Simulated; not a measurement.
# Li2GeBr6: a trial structure relaxed

Where does this trial cell of Li2GeBr6 go when cell and atoms are let free?

Method: DFT PBE, scalar-relativistic, plane waves, PAW.

### 1 Starting point

It takes space group Fm-3m (No. 225, cubic). The conventional cell has a = 9.687 Å, b = 9.687 Å, c = 9.687 Å, α = 90.00°, β = 90.00°, γ = 90.00°. Around Li (site symmetry -43m) lie 12 Br at 3.43 Å. Around Ge (site symmetry m-3m) lie 6 Br at 2.23 Å. Br (site symmetry 4mm) has 1 Ge at 2.23 Å as nearest neighbours.

Coordinates:

```
Li Ge Br
1.0
     0.00000    4.84336    4.84336
     4.84336    0.00000    4.84336
     4.84336    4.84336    0.00000
Li Ge Br
2 1 6
Direct
  0.25000 0.25000 0.25000
  0.75000 0.75000 0.75000
  0.00000 0.00000 0.00000
  0.76980 0.23020 0.23020
  0.23020 0.76980 0.23020
  0.23020 0.76980 0.76980
  0.76980 0.23020 0.76980
  0.23020 0.23020 0.76980
  0.76980 0.76980 0.23020
```

The cell is invented: species swapped into a database cell of Cs2ReCl6 (Fm-3m, No. 225), with Li on the Cs sites, Ge on the Re sites and Br on the Cl sites. Its size is a rough estimate.

### 2 The guess as it stands, on a coarse mesh

Contents of input.yaml:

```yaml
crystal:
  lattice:
    - [0.0, 4.84335555, 4.84335555]
    - [4.84335555, 0.0, 4.84335555]
    - [4.84335555, 4.84335555, 0.0]
  atoms:
    - { symbol: Li, position: [0.25, 0.25, 0.25] }
    - { symbol: Li, position: [0.75, 0.75, 0.75] }
    - { symbol: Ge, position: [0.0, 0.0, 0.0] }
    - { symbol: Br, position: [0.76980001, 0.23019999, 0.23019999] }
    - { symbol: Br, position: [0.23019999, 0.76980001, 0.23019999] }
    - { symbol: Br, position: [0.23019999, 0.76980001, 0.76980001] }
    - { symbol: Br, position: [0.76980001, 0.23019999, 0.76980001] }
    - { symbol: Br, position: [0.23019999, 0.23019999, 0.76980001] }
    - { symbol: Br, position: [0.76980001, 0.76980001, 0.23019999] }
basis:
  ecutwfc: 420
kpoints:
  mp_grid: { grid: [4, 4, 4] }
hamiltonian:
  xc: pbe
scf:
  occupations: { method: gaussian, width: 0.1 }
  lower_state_search: "off"
output:
  forces: true
  stress: true
  eigenvalues: true
```

The run is started by

```
dft run input.yaml --threads 1 --pin off --max-ram 2048MiB --backend cpu --events-out ev --progress --plain --runs-dir out
```

What it wrote, shortened:

```text
Warning: RAYON_NUM_THREADS=1 ignored (pool sized by the plan → 1); use --threads N
[...]
Pseudopotentials: kind: paw
Pseudopotential: Li, paw, valence charge 3, recommended cutoff 420 eV (normal), Li.paw
Pseudopotential: Ge, paw, valence charge 14, recommended cutoff 420 eV (normal), Ge.paw
Pseudopotential: Br, paw, valence charge 7, recommended cutoff 420 eV (normal), Br.paw
Functional definition: PBE
[...]
Crystal: 9 atoms, lattice volume = 227.232 Å³
Basis set: ecut = 420 eV, 4477 PW (Γ), exchange–correlation on 96×96×96 points (8 copies of the dense FFT grid, shifted against one another)
Bands: 40, of which v1, the nominal top of the filled ones, is band 31 counted from 1 (30 counted from 0)
Symmetry: 48 space group operations
[...]
E sigma→0 (E₀):  -21406.967691 eV
Fermi energy:    4.579427 eV
[...]
--- Forces (eV/Å), atoms counted from 1 ---
  atom   1  Li     0.00000000     0.00000000     0.00000000
  atom   2  Li     0.00000000     0.00000000     0.00000000
  atom   3  Ge    -0.00000000     0.00000000     0.00000000
  atom   4  Br     4.39583109    -0.00000000     0.00000000
  atom   5  Br     0.00000000     4.39583109    -0.00000000
  atom   6  Br    -4.39583109     0.00000000    -0.00000000
  atom   7  Br    -0.00000000    -4.39583109     0.00000000
  atom   8  Br     0.00000000    -0.00000000     4.39583109
[...]
--- Stress (GPa, compression-positive) ---
       14.517713      -0.000000      -0.000000
       -0.000000      14.517713      -0.000000
       -0.000000       0.000000      14.517713
  P = ⅓ Tr σ = 14.5177 GPa (145.177 kbar)
--- Band table (eV; the first three rows and the last of 8) ---
[...]
```

It took 9.6 s on 1 thread of Arm Neoverse N1, shared host; peak memory 0.48 GiB.

Read-out: pressure 14.5 GPa, largest force 4.40 eV/Å, gap on this mesh 1.58 eV. A guess like this is first relaxed loosely on the coarse mesh.

[end of part 1 of 3]
